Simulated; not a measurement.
# 10 HF in a periodic box: molecular dynamics, part 3 of 3

Purpose: to see how the packed molecules move, order and perhaps react. The start is relaxed first. Runs: 300 steps of 0.5 fs under a Langevin thermostat at 700 K; 200 steps of 3 fs under a Langevin thermostat at 700 K. The molecules were packed at random to 0.752 g/cm³.

DFT PBE+D3(BJ), plane waves, PAW, scalar-relativistic, no spin polarisation. The steps go on from the part before.

## 10. Frames from the trajectory

Extended XYZ, with forces in eV/Å:

```xyz
20
Lattice="7.617 0.000 0.000 0.000 7.617 0.000 0.000 0.000 7.617" Properties=species:S:1:pos:R:3:forces:R:3 pbc="T T T" time_fs=9.0 T=10184 dE=12.5775
F     3.662    4.313    1.339    2.875   -0.914    1.826
H     4.457    3.988    1.969   -3.239    0.678   -2.629
F     4.145    7.246    4.400    0.935    0.067   -1.892
H     4.415    7.244    3.108   -1.805    0.030    1.269
F     1.388    0.411    4.726   -2.831    0.444   -0.792
H     2.226    0.313    5.046    2.876   -0.629    0.262
F     4.082    4.329    5.873   -1.068   -2.562    4.883
H     3.757    3.760    7.059    1.377    2.656   -4.071
F     0.220    6.679    1.575    0.400    3.308    3.803
H     0.404    7.653    2.805   -0.183   -3.171   -3.588
F     6.902    2.110    7.682   20.134   20.210  -10.034
H     7.036    1.298    6.752   -1.042   -0.876   -1.737
F     6.668    5.566    5.733    1.224    3.628   -0.995
H     6.486    4.715    5.947   -1.437   -2.381    0.736
F     6.251    0.601    6.015    1.498   -2.146    0.001
H     6.325   -0.610    5.685   -0.372    2.382    1.213
F     4.068    7.291    1.950    1.320    1.263    0.544
H     4.437    8.452    1.654   -0.113    1.068    0.777
F     4.751    2.036    1.654    0.113   -2.408   -0.474
H     6.447    1.605    0.270  -20.662  -20.650   10.897
20
Lattice="7.617 0.000 0.000 0.000 7.617 0.000 0.000 0.000 7.617" Properties=species:S:1:pos:R:3:forces:R:3 pbc="T T T" time_fs=15.0 T=11505 dE=13.8404
F     3.630    4.312    1.291    2.356   -0.362    3.472
H     4.195    3.688    2.125   -2.136    1.706   -3.730
F     4.192    7.238    4.375   -0.632    0.312   -0.360
H     4.023    7.320    3.396    0.460   -0.369    0.862
F     1.385    0.443    4.696    0.342    0.015    0.131
H     2.284    0.376    5.030   -0.401   -0.174   -0.663
F     3.864    4.260    5.848   -0.415   -0.539    1.281
H     3.786    3.889    6.735    0.300    0.503   -1.182
F     0.228    6.682    1.531    0.558    2.520    3.245
H     0.453    7.761    2.901   -0.219   -2.537   -2.910
F     7.132    2.224    7.620    0.314   -0.507   -0.942
H     6.891    1.110    6.519    0.235    1.152    1.514
F     6.764    5.566    5.746    0.846    2.124    0.221
H     8.520    4.871    6.039   -2.007    0.695   -0.147
F     6.195    0.570    6.074   -0.226   -2.226   -1.169
H     6.424   -0.754    5.785    0.944   -1.153    0.570
F     4.061    7.272    1.976   -0.583   -4.106   -1.763
H     4.357    8.915    1.609   -2.823   -6.781   -1.098
F     4.685    2.064    1.744    3.046    7.225    1.382
H     3.948   -1.686    1.506    0.040    2.501    1.286
20
Lattice="7.617 0.000 0.000 0.000 7.617 0.000 0.000 0.000 7.617" Properties=species:S:1:pos:R:3:forces:R:3 pbc="T T T" time_fs=24.0 T=332494 dE=31.7476
F     3.542    4.336    1.321   -0.770   -2.183   -0.092
H     3.884    3.207    1.536    0.803    1.137   -0.006
F     4.325    7.181    4.528   -0.755    0.567    0.279
H     2.290    7.238    0.675   -0.065   -0.583    1.555
F     1.364    0.483    4.660   -2.789    3.018   -0.382
H     2.243    0.462    4.815    5.968   -4.057    0.648
F     3.342    4.584    4.572   -2.678    1.098    2.352
H     9.109   -3.892   30.419   -0.325   -0.414    0.440
F     0.131    6.605    1.442    1.487    0.332   -0.702
H     1.985    9.155    4.743   -2.411    0.884   -0.886
F     7.362    2.295    7.556   -0.218   -1.321   -0.810
H     6.766    1.310    7.037   -0.006    0.770   -0.814
F     6.927    5.603    5.784    0.631  -11.736   -8.136
H     9.803    5.293    5.773    2.151   -1.566   -2.281
F     6.125    0.491    6.139    1.254    1.226    1.724
H     6.930   -1.374    6.242   -0.487   11.680    8.153
F     4.074    7.219    1.949   -1.827    2.501   -2.355
H     4.001    8.600    1.319    1.887   -0.176    2.840
F     4.586    2.221    1.853   -2.231   -1.476   -1.586
H     1.791   -4.658    2.719    0.384    0.299    0.059
20
Lattice="7.617 0.000 0.000 0.000 7.617 0.000 0.000 0.000 7.617" Properties=species:S:1:pos:R:3:forces:R:3 pbc="T T T" time_fs=30.0 T=222251 dE=36.7380
F     3.493    4.304    1.354    1.024   -0.427   -1.501
H     4.089    3.397    1.122   -1.056    2.616    1.930
F     4.414    7.131    4.669   -2.054    0.226    0.095
H     0.904    6.910   -0.995   -1.782   -0.890   -0.179
F     1.355    0.527    4.664    3.425   -0.767   -0.577
H     2.599    0.031    4.788   -1.780    1.104   -0.847
F     2.997    4.855    3.682    1.280    0.707    4.612
H    13.026  -10.242   48.447   -0.070    0.919    0.065
F    -0.031    6.409    1.211   -0.328    1.554   -1.962
H     4.063   12.774    8.996   -0.443    0.328    0.509
F     7.448    2.286    7.509   -1.891   -1.465   -0.256
H     6.696    1.648    7.192    1.786    1.252   -0.218
F     7.023    5.541    5.737    1.141    0.741    0.518
H    10.912    5.096    4.701   -1.010   -0.601   -4.560
F     6.111    0.470    6.198    1.725   -0.250    3.061
H     7.000   -0.061    7.505   -0.843   -0.935   -0.974
F     4.086    7.196    1.924    0.210   -1.325   -0.198
H     4.431    9.733    1.332  -10.504  -28.404  -85.691
F     4.503    2.277    1.886   10.980   26.720   84.773
H     1.146   -6.076    3.026    0.189   -1.103    1.401
20
Lattice="7.617 0.000 0.000 0.000 7.617 0.000 0.000 0.000 7.617" Properties=species:S:1:pos:R:3:forces:R:3 pbc="T T T" time_fs=39.0 T=151703 dE=32.2241
F     3.319    4.359    1.373    3.438    0.307    0.974
H     6.051    2.257    0.651    2.061   -0.750   -0.299
F     4.456    7.059    4.814   -0.300   -0.493    0.048
H    -2.359    6.501   -3.226   -0.882    1.244    0.711
F     1.375    0.570    4.650   -3.937    0.805   -0.460
H     2.204    0.191    4.641    3.712   -1.447    0.021
F     2.679    5.150    2.811   -0.473    0.850    1.695
H    17.051  -17.305   67.029    2.876    1.140    2.111
F    -0.222    6.260    0.905   -0.251    0.732   -0.019
H     5.556   16.802   13.890    2.593   -4.515    0.385
F     7.689    2.380    7.575   -2.696   -1.057    1.097
H     3.768    0.401    5.067    1.947   -1.184   -0.773
F     7.177    5.492    5.754    0.057    0.682   -0.770
H    11.819    4.694    2.223   -3.385   -1.373   -2.696
F     6.134    0.404    6.374   -2.211    5.024    0.429
H     6.580    0.925    7.996    0.377    0.906   -0.777
F     4.053    7.112    1.867    0.289    0.011    0.257
H     2.691    5.846  -16.187   -3.177   -0.981   -2.143
F     4.516    2.608    2.856    0.456    0.081   -0.132
H     0.811   -7.782    4.281   -0.493    0.018    0.343
```

Reading of run 2. The run blows up, reaching 411971 K, so it describes no real motion.

## 11. What came out

The summary covers parts 1 to 3.

| quantity | value |
| --- | --- |
| relaxation of the start | 12 moves, 3.600 eV lower |
| run 1: length | 300 steps of 0.5 fs |
| run 1: temperature, first and last step | 665 and 582 K |
| run 1: temperature, second half | mean 526 K, from 385 to 694 K |
| run 1: potential energy, second half | +56 meV/atom from this run's first step |
| run 1: mean square displacement, second half | H 0.782, F 0.369 Å² |
| run 2: length | 13 steps of 3 fs, cut short |
| run 2: temperature, first and last step | 665 and 151703 K |
| run 2: temperature, second half | mean 258430 K, from 151703 to 411971 K |
| run 2: potential energy, second half | +1552 meV/atom from this run's first step |

**Reading.** Mean temperatures of the second halves: 526 K, none that means anything (unstable run). Bonds changed in run 2 (an artefact of the unstable or too long step). In the last run: the run blows up, reaching 411971 K, so it describes no real motion. The run was cut short, and these figures cover the steps done. The nuclei move classically, without zero-point motion, which matters most for hydrogen. Accuracy level and mesh were kept low to afford the steps.

Time and hardware: 3 timed runs behind this (inputs of 20 atoms; 1 unconverged or failed) lasted 23 s to 7.8 min of wall time each, on one thread of Intel Xeon Platinum 8375C (Ice Lake). For example: PBE-D3(BJ) relaxation, 23 s; PBE-D3(BJ) dynamics run, 7.8 min. Launch command: `dft run input.yaml --threads 1 --pin off --max-ram 3072MiB --backend cpu --events-out ev --progress --plain --runs-dir out`. Each time covers all that its run computed. The hosts were shared, and the program was a development build.
